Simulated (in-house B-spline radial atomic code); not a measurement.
**Po¹⁹⁺: excited configurations in jj coupling**

Aim: the energies of several excited configurations of Po¹⁹⁺ above a reference configuration, each from its own self-consistent run.

Method: Dirac-Hartree-Fock, average of configuration, Fermi nucleus, basis-set limit. Code: in-house B-spline radial atomic code version 1.

### 1 The atom as given

* element: polonium (Z = 84)
* charge: +19
* electrons: 65
* configuration: 1s2 2s2 2p6 3s2 3p6 3d10 4s2 4p6 4d10 4f14 5s2 5p-2 5p+1
* Hamiltonian: Dirac-Coulomb
* nucleus: Fermi, rms radius 5.563 fm

In configurations, a minus sign after the shell means j = l − 1/2 and a plus sign j = l + 1/2; the count of electrons follows.

The run's settings:

```ini
Z = 84
electrons = 65.0
configuration = 1s2 2s2 2p6 3s2 3p6 3d10 4s2 4p6 4d10 4f14 5s2 5p-2 5p+1
hamiltonian = dirac
method = hf
spin_polarised = False
nucleus = fermi
rms_radius = 5.5628
mass_number = 209
atomic_mass = 208.982430361
speed_of_light = 137.035999084
```

From the earlier run of the reference: total energy -22101.666984 hartree. Levels, eight at most:

```
orbital  occupation  energy (eV)  <r> (bohr)
  4p3/2           4     -1157.70      0.4021
  4d3/2           4      -935.67      0.4035
  4d5/2           6      -908.30      0.4136
  4f5/2           6      -618.31      0.4123
  4f7/2           8      -611.69      0.4172
  5s1/2           2      -570.68      0.7584
  5p1/2           2      -518.07      0.7860
  5p3/2           1      -483.52      0.8407
```

### 2 Run with 1s2 2s2 2p6 3s2 3p6 3d10 4s2 4p6 4d10 4f-6 4f+7 5s2 5p+3 8d+1

Settings: those of step 1 with these lines changed.

```diff
@@ -2,3 +2,3 @@
 electrons = 65.0
-configuration = 1s2 2s2 2p6 3s2 3p6 3d10 4s2 4p6 4d10 4f14 5s2 5p-2 5p+1
+configuration = 1s2 2s2 2p6 3s2 3p6 3d10 4s2 4p6 4d10 4f-6 4f+7 5s2 5p+3 8d+1
 hamiltonian = dirac
```

Main fields of the result record, rounded:

```text
status: converged
scf [iteration, energy, orbital gradient]:
  - [1, -21935.9494554, 4.34]
  - [2, -22045.3563784, 2.53]
  - [3, -22077.9701973, 0.664]
  - [4, -22080.7817201, 0.191]
  - [5, -22080.9515925, 0.0865]
  - [6, -22081.0032378, 0.0047]
  - [7, -22081.0032991, 0.000378]
  - [8, -22081.0032996, 4.81e-05]
  - [9, -22081.0032996, 1.2e-06]
  - [10, -22081.0032996, 2.59e-08]
energy [hartree]: {"total": -22081.0032996, "kinetic": 25919.4110473, "nuclear": -54934.1915966, "coulomb": 7311.81757687, "exact_exchange": -378.040327146}
breit [hartree]: {"gaunt": 30.09489, "retardation": -3.185534, "frequency_dependence": -0.6378434}
qed [hartree]: {"self_energy": 23.13285, "uehling": -5.066546, "wichmann_kroll": 0.2408979}
total_with_corrections [hartree]: -22036.3901174
orbitals [hartree, bohr; first row names the columns]:
  - ["name", "occ", "eps", "<r>"]
  - ["1s1/2", 2.0, -3462.6181, 0.015539]
  - ["2s1/2", 2.0, -645.08251, 0.064635]
  - ["2p1/2", 2.0, -619.66276, 0.052979]
  - ["2p3/2", 4.0, -529.26341, 0.062103]
  - ["3s1/2", 2.0, -172.39631, 0.16773]
  - ["3p1/2", 2.0, -160.96453, 0.15859]
  - ["3p3/2", 4.0, -140.37283, 0.175]
  - ["3d3/2", 4.0, -121.98007, 0.15208]
  - ["3d5/2", 6.0, -117.62995, 0.157]
  - ["4s1/2", 2.0, -54.381028, 0.3673]
  - ["4p1/2", 2.0, -49.308593, 0.36834]
  - ["4p3/2", 4.0, -44.062374, 0.39988]
  - ["4d3/2", 4.0, -35.883962, 0.40028]
  - ["4d5/2", 6.0, -34.819467, 0.41077]
  - ["4f5/2", 6.0, -24.240124, 0.40558]
  - ["4f7/2", 7.0, -23.984801, 0.4111]
  - ["5s1/2", 2.0, -21.947958, 0.74853]
  - ["5p3/2", 3.0, -18.627174, 0.82624]
  - ["8d5/2", 1.0, -4.3394446, 3.3327]
sum_r [bohr^k]: {"-1": 654.0495, "1": 23.17384, "2": 22.29051}
energy_minus_base [hartree]: 20.6636846
energy_minus_base_with_corrections [hartree]: 20.6443508
```

Run time: 1.3 s. Hardware: 1 thread, shared host.

energy_minus_base is the energy less that of the reference run.

### 3 1s2 2s2 2p6 3s2 3p6 3d10 4s2 4p6 4d10 4f-6 4f+7 5s2 5p-1 5p+2 9p-1

Settings: those of step 2 with these lines changed.

```diff
@@ -2,3 +2,3 @@
 electrons = 65.0
-configuration = 1s2 2s2 2p6 3s2 3p6 3d10 4s2 4p6 4d10 4f-6 4f+7 5s2 5p+3 8d+1
+configuration = 1s2 2s2 2p6 3s2 3p6 3d10 4s2 4p6 4d10 4f-6 4f+7 5s2 5p-1 5p+2 9p-1
 hamiltonian = dirac
```

From the record:

```text
status: converged
scf [iteration, energy, orbital gradient]:
  - [1, -21936.7660507, 4.17]
  - [2, -22045.974032, 2.44]
  - [3, -22078.7543884, 0.659]
  - [4, -22081.5529261, 0.19]
  - [5, -22081.7185032, 0.0873]
  - [6, -22081.770192, 0.00468]
  - [7, -22081.7702752, 0.000866]
  - [8, -22081.7702764, 0.000494]
  - [9, -22081.7702765, 0.000102]
  - [10, -22081.7702765, 6.88e-06]
  - [11, -22081.7702765, 7.11e-07]
energy [hartree]: {"total": -22081.7702765, "kinetic": 25924.0927318, "nuclear": -54939.521211, "coulomb": 7311.06036844, "exact_exchange": -377.40216569}
breit [hartree]: {"gaunt": 30.10916, "retardation": -3.185568, "frequency_dependence": -0.6353733}
qed [hartree]: {"self_energy": 23.13255, "uehling": -5.067221, "wichmann_kroll": 0.2409346}
total_with_corrections [hartree]: -22037.1413484
orbitals [hartree, bohr; first row names the columns]:
  - ["name", "occ", "eps", "<r>"]
  - ["1s1/2", 2.0, -3462.5778, 0.015539]
  - ["2s1/2", 2.0, -645.07496, 0.064636]
  - ["2p1/2", 2.0, -619.67241, 0.052978]
  - ["2p3/2", 4.0, -529.24775, 0.062104]
  - ["3s1/2", 2.0, -172.39359, 0.16773]
  - ["3p1/2", 2.0, -160.98411, 0.15857]
  - ["3p3/2", 4.0, -140.36164, 0.17502]
  - ["3d3/2", 4.0, -121.98348, 0.15208]
  - ["3d5/2", 6.0, -117.62472, 0.157]
  - ["4s1/2", 2.0, -54.37854, 0.36738]
  - ["4p1/2", 2.0, -49.346594, 0.3682]
  - ["4p3/2", 4.0, -44.046461, 0.40007]
  - ["4d3/2", 4.0, -35.898001, 0.40054]
  - ["4d5/2", 6.0, -34.813756, 0.41082]
  - ["4f5/2", 6.0, -24.249657, 0.40596]
  - ["4f7/2", 7.0, -23.982935, 0.41114]
  - ["5s1/2", 2.0, -21.978911, 0.74835]
  - ["5p1/2", 1.0, -20.064671, 0.77426]
  - ["5p3/2", 2.0, -18.672121, 0.82655]
  - ["9p1/2", 1.0, -3.7306918, 4.0147]
sum_r [bohr^k]: {"-1": 654.113, "1": 23.8088, "2": 27.75015}
energy_minus_base [hartree]: 19.8967076
energy_minus_base_with_corrections [hartree]: 19.8931198
```

It took 1.4 s on 1 thread, shared host.

### 4 Run with 1s2 2s2 2p6 3s2 3p6 3d10 4s2 4p6 4d-4 4d+5 4f14 5s2 5p-1 5p+2 8d-1

The run's settings:

```ini
Z = 84
electrons = 65.0
configuration = 1s2 2s2 2p6 3s2 3p6 3d10 4s2 4p6 4d-4 4d+5 4f14 5s2 5p-1 5p+2 8d-1
hamiltonian = dirac
method = hf
spin_polarised = False
nucleus = fermi
rms_radius = 5.5628
mass_number = 209
atomic_mass = 208.982430361
speed_of_light = 137.035999084
```

From the record:

```text
status: converged
scf [iteration, energy, orbital gradient]:
  - [1, -21920.8936066, 4.21]
  - [2, -22032.5961377, 2.56]
  - [3, -22068.3192698, 0.679]
  - [4, -22071.301403, 0.192]
  - [5, -22071.4704014, 0.091]
  - [6, -22071.5248139, 0.00603]
  - [7, -22071.5248869, 0.000393]
  - [8, -22071.5248873, 4.82e-05]
  - [9, -22071.5248873, 1.24e-06]
  - [10, -22071.5248873, 2.14e-08]
energy [hartree]: {"total": -22071.5248873, "kinetic": 25913.195366, "nuclear": -54920.3252864, "coulomb": 7312.09631676, "exact_exchange": -376.491283671}
breit [hartree]: {"gaunt": 30.07623, "retardation": -3.17991, "frequency_dependence": -0.6350662}
qed [hartree]: {"self_energy": 23.13177, "uehling": -5.067397, "wichmann_kroll": 0.2409424}
total_with_corrections [hartree]: -22026.9238641
orbitals [hartree, bohr; first row names the columns]:
  - ["name", "occ", "eps", "<r>"]
  - ["1s1/2", 2.0, -3462.8094, 0.015539]
  - ["2s1/2", 2.0, -645.2277, 0.064629]
  - ["2p1/2", 2.0, -619.86446, 0.052972]
  - ["2p3/2", 4.0, -529.39107, 0.062094]
  - ["3s1/2", 2.0, -172.34596, 0.16769]
  - ["3p1/2", 2.0, -160.94171, 0.15852]
  - ["3p3/2", 4.0, -140.31954, 0.17497]
  - ["3d3/2", 4.0, -121.96066, 0.15199]
  - ["3d5/2", 6.0, -117.5979, 0.15716]
  - ["4s1/2", 2.0, -54.266225, 0.36742]
  - ["4p1/2", 2.0, -49.262703, 0.36826]
  - ["4p3/2", 4.0, -43.899323, 0.40022]
  - ["4d3/2", 4.0, -35.828589, 0.40061]
  - ["4d5/2", 5.0, -34.809795, 0.41061]
  - ["4f5/2", 6.0, -24.164441, 0.40638]
  - ["4f7/2", 8.0, -23.849972, 0.41153]
  - ["5s1/2", 2.0, -21.919143, 0.74847]
  - ["5p1/2", 1.0, -20.030298, 0.77263]
  - ["5p3/2", 2.0, -18.612107, 0.8267]
  - ["8d3/2", 1.0, -4.3711238, 3.3074]
sum_r [bohr^k]: {"-1": 653.8844, "1": 23.10655, "2": 22.02636}
energy_minus_base [hartree]: 30.1420969
energy_minus_base_with_corrections [hartree]: 30.1106041
```

Run time: 1.4 s. Hardware: 1 thread, shared host.

Radial density 4πr²n(r) and radial functions P(r) = rR(r):

```
r (bohr)      4πr²n    4d5/2    5p3/2    8d3/2
 0.00188      33.58   0.0001   0.0073   0.0001
 0.00298      57.85   0.0005   0.0166   0.0002
 0.00471      89.27   0.0018   0.0369   0.0006
 0.00746      117.3   0.0064   0.0786   0.0019
  0.0118      123.5   0.0219   0.1551   0.0056
  0.0187      110.7   0.0703   0.2715   0.0164
  0.0296      125.6   0.2021   0.3802   0.0439
  0.0468      158.3   0.4899   0.3260   0.1003
  0.0741      129.3   0.9041  -0.0710   0.1721
   0.117      144.0   0.9970  -0.5291   0.1606
   0.186      113.5   0.0249  -0.1321  -0.0624
   0.294      94.63  -1.4659   0.7639  -0.2573
   0.465      67.99  -1.5640   0.0333   0.0784
   0.736      18.29  -0.5387  -1.3105   0.3106
    1.17      2.455  -0.0462  -0.7543  -0.4051
    1.84     0.1304  -0.0006  -0.0724   0.3395
    2.92    0.09216   0.0000  -0.0005  -0.3035
    4.62     0.1809   0.0000   0.0000  -0.4253
    7.31  4.676e-05   0.0000   0.0000  -0.0068
    11.6  1.683e-11   0.0000   0.0000   0.0000
```

On the record's full grid the radial density has clear maxima near r = 0.0094, 0.047, 0.15, 0.37, 2.3, 3.7 bohr.

### 5 Run with 1s2 2s2 2p6 3s2 3p6 3d10 4s2 4p6 4d10 4f14 5s2 5p-1 5p+1 6p+1

The run's settings:

```ini
Z = 84
electrons = 65.0
configuration = 1s2 2s2 2p6 3s2 3p6 3d10 4s2 4p6 4d10 4f14 5s2 5p-1 5p+1 6p+1
hamiltonian = dirac
method = hf
spin_polarised = False
nucleus = fermi
rms_radius = 5.5628
mass_number = 209
atomic_mass = 208.982430361
speed_of_light = 137.035999084
```

From the record:

```text
status: converged
scf [iteration, energy, orbital gradient]:
  - [1, -21947.5405969, 5.88]
  - [2, -22048.0501009, 2.57]
  - [3, -22086.9860909, 0.672]
  - [4, -22092.2886624, 0.258]
  - [5, -22092.6894511, 0.203]
  - [6, -22092.8040313, 0.0488]
  - [7, -22092.8226036, 0.0441]
  - [8, -22092.8241615, 0.0302]
  - [9, -22092.8265095, 0.00108]
  - [10, -22092.8265183, 0.000399]
  - [11, -22092.826519, 6.48e-05]
  - [12, -22092.826519, 9.47e-06]
  - [13, -22092.826519, 2.23e-06]
  - [14, -22092.826519, 4.7e-07]
energy [hartree]: {"total": -22092.826519, "kinetic": 25932.9823234, "nuclear": -55028.157057, "coulomb": 7382.45794343, "exact_exchange": -380.109728849}
breit [hartree]: {"gaunt": 30.08969, "retardation": -3.182419, "frequency_dependence": -0.6340408}
qed [hartree]: {"self_energy": 23.12804, "uehling": -5.06674, "wichmann_kroll": 0.2409104}
total_with_corrections [hartree]: -22048.2166441
orbitals [hartree, bohr; first row names the columns]:
  - ["name", "occ", "eps", "<r>"]
  - ["1s1/2", 2.0, -3461.497, 0.015539]
  - ["2s1/2", 2.0, -643.90784, 0.064632]
  - ["2p1/2", 2.0, -618.52406, 0.052974]
  - ["2p3/2", 4.0, -528.08183, 0.0621]
  - ["3s1/2", 2.0, -171.14829, 0.16774]
  - ["3p1/2", 2.0, -159.73134, 0.15857]
  - ["3p3/2", 4.0, -139.12833, 0.17506]
  - ["3d3/2", 4.0, -120.72958, 0.15207]
  - ["3d5/2", 6.0, -116.41307, 0.15706]
  - ["4s1/2", 2.0, -53.297873, 0.36845]
  - ["4p1/2", 2.0, -48.253965, 0.36942]
  - ["4p3/2", 4.0, -43.026102, 0.40164]
  - ["4d3/2", 4.0, -34.850284, 0.40285]
  - ["4d5/2", 6.0, -33.856274, 0.41309]
  - ["4f5/2", 6.0, -23.189468, 0.41095]
  - ["4f7/2", 8.0, -22.953705, 0.41606]
  - ["5s1/2", 2.0, -21.236431, 0.75419]
  - ["5p1/2", 1.0, -19.41866, 0.78028]
  - ["5p3/2", 1.0, -16.809662, 1.0806]
  - ["6p3/2", 1.0, -11.409283, 1.2039]
sum_r [bohr^k]: {"-1": 655.1681, "1": 20.95772, "2": 11.71557}
energy_minus_base [hartree]: 8.84046512
energy_minus_base_with_corrections [hartree]: 8.81782409
```

It took 1.6 s on 1 thread, shared host.

### 6 Run with 1s2 2s2 2p6 3s2 3p6 3d10 4s2 4p6 4d10 4f14 5s2 5p-1 5p+1 5f-1

Settings: those of step 5 with these lines changed.

```diff
@@ -2,3 +2,3 @@
 electrons = 65.0
-configuration = 1s2 2s2 2p6 3s2 3p6 3d10 4s2 4p6 4d10 4f14 5s2 5p-1 5p+1 6p+1
+configuration = 1s2 2s2 2p6 3s2 3p6 3d10 4s2 4p6 4d10 4f14 5s2 5p-1 5p+1 5f-1
 hamiltonian = dirac
```

From the record:

```text
status: converged
scf [iteration, energy, orbital gradient]:
  - [1, -21950.6755356, 3.95]
  - [2, -22051.6120597, 2.59]
  - [3, -22090.4945117, 0.65]
  - [4, -22093.5865353, 0.172]
  - [5, -22093.7377478, 0.089]
  - [6, -22093.7934326, 0.00568]
  - [7, -22093.7935331, 0.000301]
  - [8, -22093.7935335, 4.95e-05]
  - [9, -22093.7935335, 2.35e-06]
  - [10, -22093.7935335, 6.16e-08]
energy [hartree]: {"total": -22093.7935335, "kinetic": 25933.4866573, "nuclear": -55044.6502651, "coulomb": 7397.56728367, "exact_exchange": -380.197209376}
breit [hartree]: {"gaunt": 30.08209, "retardation": -3.180937, "frequency_dependence": -0.6332852}
qed [hartree]: {"self_energy": 23.12626, "uehling": -5.066652, "wichmann_kroll": 0.2409057}
total_with_corrections [hartree]: -22049.190722
orbitals [hartree, bohr; first row names the columns]:
  - ["name", "occ", "eps", "<r>"]
  - ["1s1/2", 2.0, -3461.2925, 0.015538]
  - ["2s1/2", 2.0, -643.67303, 0.064631]
  - ["2p1/2", 2.0, -618.29692, 0.052973]
  - ["2p3/2", 4.0, -527.84651, 0.062099]
  - ["3s1/2", 2.0, -170.89028, 0.16775]
  - ["3p1/2", 2.0, -159.48027, 0.15857]
  - ["3p3/2", 4.0, -138.86765, 0.17506]
  - ["3d3/2", 4.0, -120.48378, 0.15208]
  - ["3d5/2", 6.0, -116.15391, 0.15706]
  - ["4s1/2", 2.0, -53.057113, 0.36855]
  - ["4p1/2", 2.0, -48.01886, 0.36951]
  - ["4p3/2", 4.0, -42.786859, 0.40185]
  - ["4d3/2", 4.0, -34.621211, 0.40303]
  - ["4d5/2", 6.0, -33.621748, 0.4133]
  - ["4f5/2", 6.0, -22.970728, 0.41131]
  - ["4f7/2", 8.0, -22.717026, 0.41656]
  - ["5s1/2", 2.0, -21.040148, 0.75633]
  - ["5p1/2", 1.0, -19.24967, 0.78293]
  - ["5p3/2", 1.0, -17.885683, 0.83773]
  - ["5f5/2", 1.0, -11.151393, 1.0587]
sum_r [bohr^k]: {"-1": 655.3645, "1": 20.58606, "2": 10.67836}
energy_minus_base [hartree]: 7.87345064
energy_minus_base_with_corrections [hartree]: 7.8437462
```

Wall time 1 s (1 thread, shared host).

### 7 Configuration 1s2 2s2 2p6 3s2 3p6 3d10 4s2 4p6 4d10 4f14 5s2 5p+3

Settings: those of step 6 with these lines changed.

```diff
@@ -2,3 +2,3 @@
 electrons = 65.0
-configuration = 1s2 2s2 2p6 3s2 3p6 3d10 4s2 4p6 4d10 4f14 5s2 5p-1 5p+1 5f-1
+configuration = 1s2 2s2 2p6 3s2 3p6 3d10 4s2 4p6 4d10 4f14 5s2 5p+3
 hamiltonian = dirac
```

From the record:

```text
status: converged
scf [iteration, energy, orbital gradient]:
  - [1, -21955.2898197, 4.29]
  - [2, -22059.395388, 2.63]
  - [3, -22095.9527306, 0.652]
  - [4, -22098.8703426, 0.182]
  - [5, -22099.0243222, 0.0854]
  - [6, -22099.0767814, 0.00522]
  - [7, -22099.0768819, 0.000401]
  - [8, -22099.0768824, 5.64e-05]
  - [9, -22099.0768824, 1.53e-06]
  - [10, -22099.0768824, 3.57e-08]
energy [hartree]: {"total": -22099.0768824, "kinetic": 25935.9459662, "nuclear": -55060.5041512, "coulomb": 7407.06999458, "exact_exchange": -381.588691995}
breit [hartree]: {"gaunt": 30.08887, "retardation": -3.184605, "frequency_dependence": -0.6373684}
qed [hartree]: {"self_energy": 23.12906, "uehling": -5.065918, "wichmann_kroll": 0.2408684}
total_with_corrections [hartree]: -22054.4715169
orbitals [hartree, bohr; first row names the columns]:
  - ["name", "occ", "eps", "<r>"]
  - ["1s1/2", 2.0, -3461.0951, 0.015539]
  - ["2s1/2", 2.0, -643.50602, 0.064633]
  - ["2p1/2", 2.0, -618.09943, 0.052976]
  - ["2p3/2", 4.0, -527.68883, 0.0621]
  - ["3s1/2", 2.0, -170.76949, 0.16775]
  - ["3p1/2", 2.0, -159.32838, 0.1586]
  - ["3p3/2", 4.0, -138.7615, 0.17505]
  - ["3d3/2", 4.0, -120.3403, 0.15208]
  - ["3d5/2", 6.0, -116.03291, 0.15707]
  - ["4s1/2", 2.0, -52.94783, 0.36843]
  - ["4p1/2", 2.0, -47.860397, 0.36968]
  - ["4p3/2", 4.0, -42.698445, 0.40166]
  - ["4d3/2", 4.0, -34.482565, 0.40291]
  - ["4d5/2", 6.0, -33.511272, 0.41348]
  - ["4f5/2", 6.0, -22.827225, 0.41136]
  - ["4f7/2", 8.0, -22.605021, 0.41699]
  - ["5s1/2", 2.0, -21.02593, 0.75848]
  - ["5p3/2", 3.0, -17.791788, 0.83978]
sum_r [bohr^k]: {"-1": 655.5532, "1": 20.43407, "2": 10.31608}
energy_minus_base [hartree]: 2.59010167
energy_minus_base_with_corrections [hartree]: 2.56295129
```

Run time: 0.92 s. Hardware: 1 thread, shared host.

### 8 Energies above the reference

| net move | configuration | energy above the reference (eV) | with Breit, QED, recoil (eV) | largest <r> (bohr) |
| --- | --- | --- | --- | --- |
| 2×5p1/2 → 2×5p3/2 | 1s2 2s2 2p6 3s2 3p6 3d10 4s2 4p6 4d10 4f14 5s2 5p+3 | 70.480 | 69.741 | 0.840 |
| 5p1/2 → 5f5/2 | 1s2 2s2 2p6 3s2 3p6 3d10 4s2 4p6 4d10 4f14 5s2 5p-1 5p+1 5f-1 | 214.25 | 213.44 | 1.06 |
| 5p1/2 → 6p3/2 | 1s2 2s2 2p6 3s2 3p6 3d10 4s2 4p6 4d10 4f14 5s2 5p-1 5p+1 6p+1 | 240.56 | 239.95 | 1.20 |
| 4f7/2, 5p1/2 → 5p3/2, 9p1/2 | 1s2 2s2 2p6 3s2 3p6 3d10 4s2 4p6 4d10 4f-6 4f+7 5s2 5p-1 5p+2 9p-1 | 541.42 | 541.32 | 4.01 |
| 4f7/2, 2×5p1/2 → 2×5p3/2, 8d5/2 | 1s2 2s2 2p6 3s2 3p6 3d10 4s2 4p6 4d10 4f-6 4f+7 5s2 5p+3 8d+1 | 562.29 | 561.76 | 3.33 |
| 4d5/2, 5p1/2 → 5p3/2, 8d3/2 | 1s2 2s2 2p6 3s2 3p6 3d10 4s2 4p6 4d-4 4d+5 4f14 5s2 5p-1 5p+2 8d-1 | 820.21 | 819.35 | 3.31 |

**Reading.** At the bottom stands 2×5p1/2 → 2×5p3/2 (70.480 eV), at the top 4d5/2, 5p1/2 → 5p3/2, 8d3/2 (820.21 eV). 3 of them lie more than 2 % above the ionisation threshold that Koopmans' theorem gives (483.52 eV), where such states can decay by emitting an electron. Two partly filled shells share a symmetry and can mix in the average, which may lower the energy, for: 5p1/2 → 6p3/2; 4f7/2, 5p1/2 → 5p3/2, 9p1/2. These are averages over configurations, without correlation, not spectroscopic levels.
